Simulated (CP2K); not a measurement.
# CH4F2Si (SMILES C[SiH](F)F) at revPBE-D3(BJ)/TZV2P-MOLOPT-PBE-GTH (core potential)

What is the energy change on altering one bond length of CH4F2Si at revPBE-D3(BJ)/TZV2P-MOLOPT-PBE-GTH (core potential)? 

The calculation is run with CP2K 2026.2.

### Step 1. The system as given

CH4F2Si: 8 atoms, total charge 0, spin state singlet. As SMILES, `C[SiH](F)F`. Geometry: relaxed at PBE0-D4/def2-TZVP.

Bond lengths: C1–Si2 1.840 Å, Si2–F3 1.591 Å, Si2–F4 1.591 Å, C1–H5 1.092 Å, C1–H6 1.093 Å, C1–H7 1.093 Å, Si2–H8 1.477 Å. Some angles: C1–Si2–F3 109.8°, C1–Si2–F4 109.8°, F3–Si2–F4 106.8°, C1–Si2–H8 114.8°, F3–Si2–H8 107.6°, F4–Si2–H8 107.6°, Si2–C1–H5 110.7°, Si2–C1–H6 110.6°, Si2–C1–H7 110.6°, H5–C1–H6 108.3°.

### Step 2. A single-point energy at revPBE-D3(BJ)/TZV2P-MOLOPT-PBE-GTH (core potential)

The input, molecule.xyz:

```xyz
8

C     -0.387100     0.881700    -0.174700
Si     0.329300    -0.775200     0.180600
F      1.916300    -0.678300     0.226700
F     -0.035400    -1.783900    -0.994000
H     -0.013400     1.269000    -1.125400
H     -0.122700     1.591000     0.613300
H     -1.476800     0.824400    -0.231400
H     -0.118100    -1.385700     1.449000
```

The input, run.inp:

```
&GLOBAL
 PROJECT_NAME run
 RUN_TYPE ENERGY
 PRINT_LEVEL MEDIUM
&END GLOBAL

&FORCE_EVAL
 METHOD QUICKSTEP
 &DFT
  BASIS_SET_FILE_NAME BASIS_MOLOPT_UZH
  POTENTIAL_FILE_NAME POTENTIAL_UZH
  CHARGE 0
  MULTIPLICITY 1
  # Quickstep
  &QS
   METHOD GPW
   EPS_DEFAULT 1.0E-10
  &END QS
  # plane-wave cutoff in Ry
  &MGRID
   CUTOFF 400
   REL_CUTOFF 50
   NGRIDS 4
  &END MGRID
  &POISSON
   PERIODIC NONE
   POISSON_SOLVER MULTIPOLE
  &END POISSON
  # SCF settings
  &SCF
   SCF_GUESS ATOMIC
   EPS_SCF 1.0E-06
   MAX_SCF 40
   &OT ON
    MINIMIZER DIIS
    PRECONDITIONER FULL_ALL
   &END OT
   &OUTER_SCF
    EPS_SCF 1.0E-06
    MAX_SCF 5
   &END OUTER_SCF
  &END SCF
  # functional
  &XC
   &XC_FUNCTIONAL
    &PBE
     PARAMETRIZATION REVPBE
    &END PBE
   &END XC_FUNCTIONAL
   &VDW_POTENTIAL
    POTENTIAL_TYPE PAIR_POTENTIAL
    &PAIR_POTENTIAL
     TYPE DFTD3(BJ)
     PARAMETER_FILE_NAME dftd3.dat
     REFERENCE_FUNCTIONAL revPBE
     R_CUTOFF 15
    &END PAIR_POTENTIAL
   &END VDW_POTENTIAL
  &END XC
  &PRINT
   &MOMENTS
    PERIODIC F
    REFERENCE COM
    MAX_MOMENT 1
   &END MOMENTS
   &MO_CUBES
    NLUMO 5
    NHOMO -1
    WRITE_CUBE F
   &END MO_CUBES
   &HIRSHFELD OFF
   &END HIRSHFELD
  &END PRINT
 &END DFT
 # structure
 &SUBSYS
  # vacuum box
  &CELL
   ABC [angstrom] 10.4 10.4 9.6
   PERIODIC NONE
  &END CELL
  &TOPOLOGY
   COORD_FILE_NAME molecule.xyz
   COORD_FILE_FORMAT XYZ
   &CENTER_COORDINATES
   &END CENTER_COORDINATES
  &END TOPOLOGY
  &KIND C
   BASIS_SET TZV2P-MOLOPT-PBE-GTH-q4
   POTENTIAL GTH-PBE-q4
  &END KIND
  &KIND Si
   BASIS_SET TZV2P-MOLOPT-PBE-GTH-q4
   POTENTIAL GTH-PBE-q4
  &END KIND
  &KIND F
   BASIS_SET TZV2P-MOLOPT-PBE-GTH-q7
   POTENTIAL GTH-PBE-q7
  &END KIND
  &KIND H
   BASIS_SET TZV2P-MOLOPT-PBE-GTH-q1
   POTENTIAL GTH-PBE-q1
  &END KIND
 &END SUBSYS
&END FORCE_EVAL
```

Run with:

```
OMP_NUM_THREADS=1 cp2k.psmp run.inp > run.out
```

The program printed:

```text
CP2K| version string:                                       CP2K version 2026.2
[...]
 GLOBAL| Method name                                                        CP2K
[...]
 GLOBAL| Run type                                                         ENERGY
[...]
 DFT| Spin restricted Kohn-Sham (RKS) calculation                            RKS
 DFT| Multiplicity                                                             1
[...]
 DFT| Charge                                                                   0
[...]
 FUNCTIONAL| PBE:
[...]
 QS| Method:                                                                 GPW
[...]
 QS| Density cutoff [a.u.]:                                                200.0
[...]
 QS| Relative density cutoff [a.u.]:                                        25.0
[...]
                             - Atoms:                                          8
[...]
                             - Spherical basis functions:                    172
[...]
 Number of electrons:                                                         26
[...]
     1 OT DIIS     0.15E+00    1.1     0.11788482       -58.1350496469 -5.81E+01
[...]
    20 OT DIIS     0.15E+00    1.1     0.00000097       -60.7015145477 -6.01E-10
  *** SCF run converged in    20 steps ***
[...]
  Overlap energy of the core charge distribution:               0.00000092763287
  Self energy of the core charge distribution:               -157.92188496762464
  Core Hamiltonian energy:                                     44.93918535108685
  Hartree energy:                                              66.19944014250471
  Exchange-correlation energy:                                -13.90659971087777
  Dispersion energy:                                           -0.01165629042734
  Total energy:                                               -60.70151454770532
[...]
                     Mulliken Population Analysis
 #  Atom  Element  Kind  Atomic population                           Net charge
       1     C        1          4.059693                             -0.059693
       2     Si       2          3.144849                              0.855151
       3     F        3          7.364086                             -0.364086
       4     F        3          7.364456                             -0.364456
       5     H        4          0.984455                              0.015545
       6     H        4          0.994181                              0.005819
       7     H        4          0.994222                              0.005778
       8     H        4          1.094058                             -0.094058
 # Total charge                             26.000000                  0.000000
[...]
  Dipole moment [Debye]
    X= -0.1264256E+01 Y=  0.1560549E+01 Z=  0.6126041E+00  Total=      2.0997476
[...]
 WARNING : did not converge in ot_eigensolver
 number of iterations          299  exceeded maximum
 current gradient / target gradient   2.6367494245889129E-004  /    1.0000000000000001E-005
[...]
 HOMO - LUMO gap [eV] :    7.988178
 ENERGY| Total FORCE_EVAL ( QS ) energy [hartree]            -60.701514547705315
[...]
```

Run time: 26 s. Hardware: 1 thread of Arm Neoverse V2, shared host; peak memory 0.79 GiB.

### Step 3. The distorted shape, same level

The input, mol.inp:

```
&GLOBAL
  PROJECT mol
  RUN_TYPE ENERGY
  PRINT_LEVEL MEDIUM
&END GLOBAL

&FORCE_EVAL
  METHOD QS
  &DFT
    BASIS_SET_FILE_NAME BASIS_MOLOPT_UZH
    POTENTIAL_FILE_NAME POTENTIAL_UZH
    ! Quickstep
    &QS
      METHOD GPW
      EPS_DEFAULT 1.0E-10
    &END QS
    &MGRID
      CUTOFF 400
      REL_CUTOFF 50
      NGRIDS 4
    &END MGRID
    ! no periodic images
    &POISSON
      PERIODIC NONE
      POISSON_SOLVER MULTIPOLE
    &END POISSON
    ! self-consistent field
    &SCF
      SCF_GUESS ATOMIC
      EPS_SCF 1.0E-06
      MAX_SCF 30
      &OT
        MINIMIZER DIIS
        PRECONDITIONER FULL_SINGLE_INVERSE
      &END OT
      &OUTER_SCF
        EPS_SCF 1.0E-06
        MAX_SCF 10
      &END OUTER_SCF
    &END SCF
    ! exchange and correlation
    &XC
      &XC_FUNCTIONAL
        &PBE
          PARAMETRIZATION REVPBE
        &END PBE
      &END XC_FUNCTIONAL
      &VDW_POTENTIAL
        POTENTIAL_TYPE PAIR_POTENTIAL
        &PAIR_POTENTIAL
          TYPE DFTD3(BJ)
          PARAMETER_FILE_NAME dftd3.dat
          REFERENCE_FUNCTIONAL revPBE
          R_CUTOFF 15
        &END PAIR_POTENTIAL
      &END VDW_POTENTIAL
    &END XC
    &PRINT
      &MOMENTS
        PERIODIC F
        REFERENCE COM
        MAX_MOMENT 1
      &END MOMENTS
      &MO_CUBES
        NLUMO 5
        NHOMO -1
        WRITE_CUBE F
      &END MO_CUBES
      &HIRSHFELD OFF
      &END HIRSHFELD
    &END PRINT
  &END DFT
  ! structure
  &SUBSYS
    &CELL
      ABC 10.6 10.9 9.7
      PERIODIC NONE
    &END CELL
    &COORD
      C     -0.602015     1.378759    -0.281288
      Si     0.329300    -0.775200     0.180600
      F      1.916300    -0.678300     0.226700
      F     -0.035400    -1.783900    -0.994000
      H     -0.228315     1.766059    -1.231988
      H     -0.337615     2.088059     0.506712
      H     -1.691715     1.321459    -0.337988
      H     -0.118100    -1.385700     1.449000
    &END COORD
    &TOPOLOGY
      &CENTER_COORDINATES
      &END CENTER_COORDINATES
    &END TOPOLOGY
    &KIND C
      BASIS_SET TZV2P-MOLOPT-PBE-GTH-q4
      POTENTIAL GTH-PBE-q4
    &END KIND
    &KIND Si
      BASIS_SET TZV2P-MOLOPT-PBE-GTH-q4
      POTENTIAL GTH-PBE-q4
    &END KIND
    &KIND F
      BASIS_SET TZV2P-MOLOPT-PBE-GTH-q7
      POTENTIAL GTH-PBE-q7
    &END KIND
    &KIND H
      BASIS_SET TZV2P-MOLOPT-PBE-GTH-q1
      POTENTIAL GTH-PBE-q1
    &END KIND
  &END SUBSYS
&END FORCE_EVAL
```

Run with:

```
OMP_NUM_THREADS=1 cp2k.psmp -i mol.inp -o mol.out
```

The program printed:

```text
CP2K| version string:                                       CP2K version 2026.2
[...]
 GLOBAL| Method name                                                        CP2K
[...]
 GLOBAL| Run type                                                         ENERGY
[...]
 DFT| Spin restricted Kohn-Sham (RKS) calculation                            RKS
 DFT| Multiplicity                                                             1
[...]
 DFT| Charge                                                                   0
[...]
 FUNCTIONAL| PBE:
[...]
 QS| Method:                                                                 GPW
[...]
 QS| Density cutoff [a.u.]:                                                200.0
[...]
 QS| Relative density cutoff [a.u.]:                                        25.0
[...]
                             - Atoms:                                          8
[...]
                             - Spherical basis functions:                    172
[...]
 Number of electrons:                                                         26
[...]
     1 OT DIIS     0.80E-01    1.2     0.12663636       -58.2403676823 -5.82E+01
[...]
    29 OT DIIS     0.80E-01    1.2     0.00000072       -60.6520637229 -5.01E-10
  *** SCF run converged in    29 steps ***
[...]
  Overlap energy of the core charge distribution:               0.00000092588894
  Self energy of the core charge distribution:               -157.92188496762464
  Core Hamiltonian energy:                                     44.62418236714144
  Hartree energy:                                              66.44881727708237
  Exchange-correlation energy:                                -13.79222938931481
  Dispersion energy:                                           -0.01094993611107
  Total energy:                                               -60.65206372293775
[...]
                     Mulliken Population Analysis
 #  Atom  Element  Kind  Atomic population                           Net charge
       1     C        1          4.214883                             -0.214883
       2     Si       2          3.067970                              0.932030
       3     F        3          7.332568                             -0.332568
       4     F        3          7.333085                             -0.333085
       5     H        4          0.993417                              0.006583
       6     H        4          0.995326                              0.004674
       7     H        4          0.995389                              0.004611
       8     H        4          1.067361                             -0.067361
 # Total charge                             26.000000                 -0.000000
[...]
  Dipole moment [Debye]
    X= -0.9716272E+00 Y=  0.8367791E+00 Z=  0.8040015E+00  Total=      1.5134983
[...]
 HOMO - LUMO gap [eV] :    6.053951
 ENERGY| Total FORCE_EVAL ( QS ) energy [hartree]            -60.652063722937754
[...]
```

Run time: 38 s. Hardware: 1 thread of Arm Neoverse V2, shared host; peak memory 0.85 GiB.

### Step 4. Summary of results

At revPBE-D3(BJ)/TZV2P-MOLOPT-PBE-GTH (core potential):

| quantity | value |
| --- | --- |
| first shape: total energy | -60.70151 Eh |
| first shape: dipole moment | 2.10 D |
| first shape: HOMO energy | -7.89 eV |
| first shape: LUMO energy | 0.10 eV |
| first shape: HOMO–LUMO gap | 7.99 eV |
| first shape: dispersion energy | -30.60 kJ/mol |
| distorted shape: total energy | -60.65206 Eh |
| distorted shape: dipole moment | 1.51 D |
| distorted shape: HOMO energy | -7.05 eV |
| distorted shape: LUMO energy | -0.99 eV |
| distorted shape: HOMO–LUMO gap | 6.05 eV |
| distorted shape: dispersion energy | -28.75 kJ/mol |
| energy change with the C1–Si2 bond stretched from 1.840 to 2.392 Å | 1.346 eV |

What this shows: With the C1–Si2 bond stretched from 1.840 to 2.392 Å the energy rises by 1.35 eV (31 kcal/mol). The first shape isn't relaxed at this level, so the change isn't measured from a minimum.
